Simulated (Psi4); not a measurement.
# CH4ClGeO (SMILES [CH3][Ge]([OH])[Cl]) at USVWN5/6-31G(d) (spherical functions), part 2 of 2

Psi4 1.11.

### Step 3. The distorted shape, same level

Input file calc.in:

```
memory 2200 mb

molecule {
  0 2
  C
  Ge 1 1.958491
  O 2 2.3135 1 104.76059
  Cl 2 2.18426 1 108.97029 3 -114.13307
  H 1 1.089691 2 109.18388 4 -176.56399
  H 1 1.091562 5 110.03044 2 -117.36541
  H 1 1.088647 5 110.24031 6 -121.80775
  H 3 0.961049 2 113.17139 1 -160.4348
  symmetry c1
}

set basis 6-31G*
set reference uks
set puream true
set e_convergence 1e-09
set d_convergence 1e-08
set scf_type pk
set dft_radial_points 99
set dft_spherical_points 590
set maxiter 100

energy_value = gradient("scf", dft_functional={"name": "SVWN5", "x_functionals": {"LDA_X": {}}, "c_functionals": {"LDA_C_VWN": {}}})
```

The run is started by

```
$ psi4 -i calc.in -o calc.out -n 1
```

calc.out:

```text
Psi4 1.11 release

gradient() will perform analytic gradient computation.

   => Loading Basis Set <=

    Name: 6-31G*
    Role: ORBITAL
    Keyword: BASIS

         ---------------------------------------------------------
                                   SCF
                              UKS Reference
                        1 Threads,   2098 MiB Core
         ---------------------------------------------------------

  ==> Geometry <==

    Molecular point group: c1
    Full point group: C1

    Geometry (in Angstrom), charge = 0, multiplicity = 2:

       Center              X                  Y                   Z               Mass
    ------------   -----------------  -----------------  -----------------  -----------------
         C            0.470060016443     0.061644190799    -1.995943295235    12.000000000000
         GE           0.470060016443     0.061644190799    -0.037452295235    73.921177761000
         O            0.470060016443    -2.175507681583     0.551982815608    15.994914619570
         CL          -1.415027647485     0.906190738401     0.672602192704    34.968852682000
         H            1.382379503347    -0.414678189777    -2.354016778000     1.007825032230
         H           -0.401798119212    -0.510589406000    -2.318309084100     1.007825032230
         H            0.408215092764     1.083400166702    -2.366540410349     1.007825032230
         H            0.174186417200    -2.329077147046     1.453365316519     1.007825032230

  Running in c1 symmetry.

  Rotational constants: A =      0.13873  B =      0.08661  C =      0.06200 [cm^-1]
  Rotational constants: A =   4159.06620  B =   2596.59799  C =   1858.57330 [MHz]
  Nuclear repulsion =  339.881618169358262

  Charge       = 0
  Multiplicity = 2
  Electrons    = 67
  Nalpha       = 34
  Nbeta        = 33

  ==> Algorithm <==

  SCF Algorithm Type is PK.
  DIIS enabled.
  MOM disabled.
  Fractional occupation disabled.
  Guess Type is SAD.
  Energy threshold   = 1.00e-09
  Density threshold  = 1.00e-08
  Integral threshold = 1.00e-12

  ==> Primary Basis <==

  Basis Set: 6-31G*
    Blend: 6-31G*
    Number of shells: 40
    Number of basis functions: 86
    Number of Cartesian functions: 92
    Spherical Harmonics?: true
    Max angular momentum: 2

  ==> DFT Potential <==

   => LibXC <=

    Version 7.1.2

   => Composite Functional: SVWN5 <=

    Slater exchange
    Vosko, Wilk & Nusair (VWN5)

    Deriv               =              1
    GGA                 =          FALSE
    Meta                =          FALSE

    Exchange Hybrid     =          FALSE
    MP2 Hybrid          =          FALSE

   => Exchange Functionals <=

    1.0000         XC_LDA_X

   => Correlation Functionals <=

    1.0000     XC_LDA_C_VWN

   => LibXC Density Thresholds  <==

    XC_LDA_C_VWN:  1.00E-15
    XC_LDA_X:  1.00E-15

   => Molecular Quadrature <=

    Radial Scheme          =       TREUTLER
    Pruning Scheme         =           NONE
    Nuclear Scheme         =       TREUTLER

    Blocking Scheme        =         OCTREE
    BS radius alpha        =              1
    Pruning alpha          =              1
    Radial Points          =             99
    Spherical Points       =            590
    Total Points           =         444050
    Total Blocks           =           3219
    Max Points             =            256
    Max Functions          =             83
    Weights Tolerance      =       1.00E-15

  ==> Integral Setup <==

  Using in-core PK algorithm.
   Calculation information:
      Number of atoms:                   8
      Number of AO shells:              40
      Number of primitives:            116
      Number of atomic orbitals:        92
      Number of basis functions:        86

      Integral cutoff                 1.00e-12
      Number of threads:                 1

  Performing in-core PK
  Using 13998822 doubles for integral storage.
  We computed 283265 shell quartets total.
  Whereas there are 336610 unique shell quartets.

  ==> DiskJK: Disk-Based J/K Matrices <==

    J tasked:                  Yes
    K tasked:                   No
    wK tasked:                  No
    Memory [MiB]:             1386
    Schwarz Cutoff:          1E-12

  Cached 100.0% of DFT collocation blocks in 0.182 [GiB].

  Minimum eigenvalue in the overlap matrix is 1.9472273182E-02.
  Reciprocal condition number of the overlap matrix is 4.1127376122E-03.
    Using symmetric orthogonalization.

  ==> Pre-Iterations <==

  SCF Guess: Superposition of Atomic Densities via on-the-fly atomic UHF (no occupation information).

   -------------------------
    Irrep   Nso     Nmo
   -------------------------
     A         86      86
   -------------------------
    Total      86      86
   -------------------------

  ==> Iterations <==

                        Total Energy        Delta E     RMS |[F,P]|

   @UKS iter SAD: -2643.35786059350221   -2.64336e+03   0.00000e+00
   @UKS iter   1: -2645.04171348758473   -1.68385e+00   3.44287e-02 ADIIS/DIIS
   @UKS iter   2: -2634.20735901010767    1.08344e+01   8.25197e-02 ADIIS/DIIS
   @UKS iter   3: -2646.27685406829232   -1.20695e+01   2.01668e-02 ADIIS/DIIS
   @UKS iter   4: -2642.47750117596706    3.79935e+00   2.61959e-02 ADIIS/DIIS
   @UKS iter   5: -2647.00479995293335   -4.52730e+00   3.40722e-03 ADIIS/DIIS
   @UKS iter   6: -2646.93284356990989    7.19564e-02   5.30249e-03 ADIIS/DIIS
   @UKS iter   7: -2647.04829921071450   -1.15456e-01   1.35560e-03 ADIIS/DIIS
   @UKS iter   8: -2647.05625417567398   -7.95496e-03   4.56939e-04 ADIIS/DIIS
   @UKS iter   9: -2647.05707836650936   -8.24191e-04   1.91055e-04 ADIIS/DIIS
   @UKS iter  10: -2647.05723591026026   -1.57544e-04   3.10853e-05 DIIS
   @UKS iter  11: -2647.05724087373073   -4.96347e-06   1.04402e-05 DIIS
   @UKS iter  12: -2647.05724136951358   -4.95783e-07   2.20185e-06 DIIS
   @UKS iter  13: -2647.05724139586709   -2.63535e-08   8.29850e-07 DIIS
   @UKS iter  14: -2647.05724139908580   -3.21870e-09   2.07597e-07 DIIS
   @UKS iter  15: -2647.05724139930362   -2.17824e-10   7.35803e-08 DIIS
   @UKS iter  16: -2647.05724139932545   -2.18279e-11   2.10859e-08 DIIS
   @UKS iter  17: -2647.05724139933272   -7.27596e-12   1.09687e-08 DIIS
   @UKS iter  18: -2647.05724139932772    5.00222e-12   1.81818e-09 DIIS
  Energy and wave function converged.

  ==> Post-Iterations <==

   Electrons on quadrature grid:
      Nalpha   =   34.0000006737 ; deviation = 6.737e-07
      Nbeta    =   33.0000006532 ; deviation = 6.532e-07
      Ntotal   =   67.0000013269 ; deviation = 1.327e-06

   @Spin Contamination Metric:   2.260446715E-03
   @S^2 Expected:                7.500000000E-01
   @S^2 Observed:                7.522604467E-01
   @S   Expected:                5.000000000E-01
   @S   Observed:                5.000000000E-01

    Orbital Energies [Eh]
    ---------------------

    Alpha Occupied:

       1A   -396.341651     2A   -100.289960     3A    -49.147572
       4A    -43.822062     5A    -43.821402     6A    -43.820132
       7A    -18.601965     8A     -9.800901     9A     -9.133715
      10A     -6.992105    11A     -6.985271    12A     -6.984529
      13A     -6.002389    14A     -4.237437    15A     -4.236690
      16A     -4.231963    17A     -1.142854    18A     -1.141435
      19A     -1.138876    20A     -1.137996    21A     -1.137824
      22A     -0.845603    23A     -0.747025    24A     -0.659929
      25A     -0.474085    26A     -0.399430    27A     -0.394688
      28A     -0.372428    29A     -0.335944    30A     -0.301950
      31A     -0.300013    32A     -0.268666    33A     -0.230236
      34A     -0.203929

    Alpha Virtual:

      35A     -0.079408    36A     -0.031886    37A      0.016017
      38A      0.054897    39A      0.093489    40A      0.097509
      41A      0.105753    42A      0.152286    43A      0.167756
      44A      0.206656    45A      0.233324    46A      0.331206
      47A      0.358141    48A      0.359896    49A      0.411812
      50A      0.433482    51A      0.454633    52A      0.472894
      53A      0.550832    54A      0.565293    55A      0.601999
      56A      0.632075    57A      0.693848    58A      0.805037
      59A      0.806387    60A      0.816251    61A      0.819412
      62A      0.826023    63A      0.855216    64A      0.897199
      65A      0.905846    66A      0.943871    67A      0.968108
      68A      1.087692    69A      1.112552    70A      1.135997
      71A      1.397207    72A      1.625966    73A      1.637255
      74A      1.707144    75A      1.738366    76A      1.771162
      77A      1.855304    78A      2.013287    79A      2.149587
      80A      2.150902    81A      2.413944    82A      3.191201
      83A      3.224823    84A      3.227300    85A      3.325191
      86A      3.335359

    Beta Occupied:

       1A   -396.340855     2A   -100.289180     3A    -49.147162
       4A    -43.821567     5A    -43.820913     6A    -43.819417
       7A    -18.594140     8A     -9.798037     9A     -9.132845
      10A     -6.990724    11A     -6.984357    12A     -6.983676
      13A     -6.001325    14A     -4.236233    15A     -4.235479
      16A     -4.230618    17A     -1.140911    18A     -1.139442
      19A     -1.136563    20A     -1.135650    21A     -1.135135
      22A     -0.831108    23A     -0.743081    24A     -0.654446
      25A     -0.465305    26A     -0.396025    27A     -0.390718
      28A     -0.365452    29A     -0.328381    30A     -0.297744
      31A     -0.294676    32A     -0.253374    33A     -0.217802

    Beta Virtual:

      34A     -0.177366    35A     -0.068345    36A     -0.023393
      37A      0.023649    38A      0.059547    39A      0.096035
      40A      0.102027    41A      0.110096    42A      0.160311
      43A      0.173712    44A      0.210735    45A      0.237109
      46A      0.335754    47A      0.366309    48A      0.368340
      49A      0.426927    50A      0.439475    51A      0.458966
      52A      0.480542    53A      0.557713    54A      0.570164
      55A      0.606942    56A      0.636502    57A      0.704182
      58A      0.808037    59A      0.809345    60A      0.820189
      61A      0.825186    62A      0.830231    63A      0.861373
      64A      0.903248    65A      0.916745    66A      0.949453
      67A      0.976461    68A      1.094856    69A      1.117721
      70A      1.140096    71A      1.407700    72A      1.634450
      73A      1.645664    74A      1.717291    75A      1.749593
      76A      1.786323    77A      1.868805    78A      2.024276
      79A      2.155127    80A      2.155982    81A      2.421361
      82A      3.198932    83A      3.231473    84A      3.235030
      85A      3.332130    86A      3.341404

    Final Occupation by Irrep:
              A
    DOCC [    33 ]
    SOCC [     1 ]
    NA   [    34 ]
    NB   [    33 ]

  @UKS Final Energy: -2647.05724139932772

   => Energetics <=

    Nuclear Repulsion Energy =            339.8816181693582621
    One-Electron Energy =               -4363.5651124323130716
    Two-Electron Energy =                1493.7034449996563126
    DFT Exchange-Correlation Energy =    -117.0771921360292680
    Empirical Dispersion Energy =           0.0000000000000000
    VV10 Nonlocal Energy =                  0.0000000000000000
    Total Energy =                      -2647.0572413993277223

  UHF NO Occupations:
  HONO-2 :   32  A 1.9999007
  HONO-1 :   33  A 1.9991471
  HONO-0 :   34  A 1.0000000
  LUNO+0 :   35  A 0.0008529
  LUNO+1 :   36  A 0.0000993
  LUNO+2 :   37  A 0.0000435
  LUNO+3 :   38  A 0.0000390

Computation Completed

Properties will be evaluated at   0.000000,   0.000000,   0.000000 [a0]

Properties computed using the SCF density matrix

 Multipole Moments:

 ------------------------------------------------------------------------------------
     Multipole            Electronic (a.u.)      Nuclear  (a.u.)        Total (a.u.)
 ------------------------------------------------------------------------------------

 L = 1.  Multiply by 2.5417464519 to convert [e a0] to [Debye]
 Dipole X            :          1.9639212           -1.6435446            0.3203765
 Dipole Y            :          3.8471842           -3.4530667            0.3941174
 Dipole Z            :          4.9411619           -5.4982231           -0.5570612
 Magnitude           :                                                    0.7538481

 ------------------------------------------------------------------------------------

	total time  =         13 seconds =       0.22 minutes

         ------------------------------------------------------------
                                   SCF GRAD
         ------------------------------------------------------------

  ==> Geometry <==

    Molecular point group: c1
    Full point group: C1

    Geometry (in Angstrom), charge = 0, multiplicity = 2:

       Center              X                  Y                   Z               Mass
    ------------   -----------------  -----------------  -----------------  -----------------
         C            0.470060016443     0.061644190799    -1.995943295235    12.000000000000
         GE           0.470060016443     0.061644190799    -0.037452295235    73.921177761000
         O            0.470060016443    -2.175507681583     0.551982815608    15.994914619570
         CL          -1.415027647485     0.906190738401     0.672602192704    34.968852682000
         H            1.382379503347    -0.414678189777    -2.354016778000     1.007825032230
         H           -0.401798119212    -0.510589406000    -2.318309084100     1.007825032230
         H            0.408215092764     1.083400166702    -2.366540410349     1.007825032230
         H            0.174186417200    -2.329077147046     1.453365316519     1.007825032230

  Nuclear repulsion =  339.881618169358262

  ==> Basis Set <==

  Basis Set: 6-31G*
    Blend: 6-31G*
    Number of shells: 40
    Number of basis functions: 86
    Number of Cartesian functions: 92
    Spherical Harmonics?: true
    Max angular momentum: 2

  ==> DirectJKGrad: Integral-Direct SCF Gradients <==

    Gradient:                    1
    J tasked:                  Yes
    K tasked:                   No
    wK tasked:                  No
    Integrals threads:           1
    Schwarz Cutoff:          1E-12

  ==> DFT Potential <==

   => LibXC <=

    Version 7.1.2

   => Composite Functional: SVWN5 <=

    Slater exchange
    Vosko, Wilk & Nusair (VWN5)

    Deriv               =              1
    GGA                 =          FALSE
    Meta                =          FALSE

    Exchange Hybrid     =          FALSE
    MP2 Hybrid          =          FALSE

   => Exchange Functionals <=

    1.0000         XC_LDA_X

   => Correlation Functionals <=

    1.0000     XC_LDA_C_VWN

   => LibXC Density Thresholds  <==

    XC_LDA_C_VWN:  1.00E-15
    XC_LDA_X:  1.00E-15

   => Molecular Quadrature <=

    Radial Scheme          =       TREUTLER
    Pruning Scheme         =           NONE
    Nuclear Scheme         =       TREUTLER

    Blocking Scheme        =         OCTREE
    BS radius alpha        =              1
    Pruning alpha          =              1
    Radial Points          =             99
    Spherical Points       =            590
    Total Points           =         444050
    Total Blocks           =           3219
    Max Points             =            256
    Max Functions          =             83
    Weights Tolerance      =       1.00E-15

  -Total Gradient:
     Atom            X                  Y                   Z
    ------   -----------------  -----------------  -----------------
       1        0.003493962143     0.004247683079    -0.004930273333
       2       -0.001823014817     0.058918958232    -0.025772461824
       3       -0.010183097907    -0.055279615142     0.044714885958
       4       -0.000566809486     0.000188646294     0.003316546300
       5       -0.007313874484     0.003954593512     0.000895768446
       6        0.006803528992     0.004007602664     0.002481479424
       7        0.000969478613    -0.009580717178     0.000940291175
       8        0.008606396097    -0.006454755345    -0.021632108974

	total time  =          5 seconds =       0.08 minutes

    Psi4 run time: 0:00:17.59
```

Run time: 18 s. Hardware: 1 thread of AMD EPYC 9R45 (Zen 5), shared host; peak memory 0.55 GiB.

### Step 4. Outcome

What follows sums up all 2 parts.

At USVWN5/6-31G* (spherical functions):

| quantity | value |
| --- | --- |
| first shape: total energy | -2647.11086 Eh |
| first shape: dipole moment | 1.45 D |
| first shape: HOMO energy (highest over α and β) | -4.99 eV |
| first shape: LUMO energy (lowest over α and β) | -4.16 eV |
| first shape: ⟨S²⟩ | 0.751 |
| first shape: largest force on an atom | 1.087 eV/Å |
| distorted shape: total energy | -2647.05724 Eh |
| distorted shape: dipole moment | 1.92 D |
| distorted shape: HOMO energy (highest over α and β) | -5.55 eV |
| distorted shape: LUMO energy (lowest over α and β) | -4.83 eV |
| distorted shape: ⟨S²⟩ | 0.752 |
| distorted shape: largest force on an atom | 3.693 eV/Å |
| energy change with the Ge2–O3 bond stretched from 1.780 to 2.313 Å | 1.459 eV |

With the Ge2–O3 bond stretched from 1.780 to 2.313 Å the energy rises by 1.46 eV (141 kJ/mol). The first shape isn't relaxed at this level, so the change isn't measured from a minimum. The largest force (first shape) is 1.09 eV/Å: the shape isn't a stationary point for this species at this level.
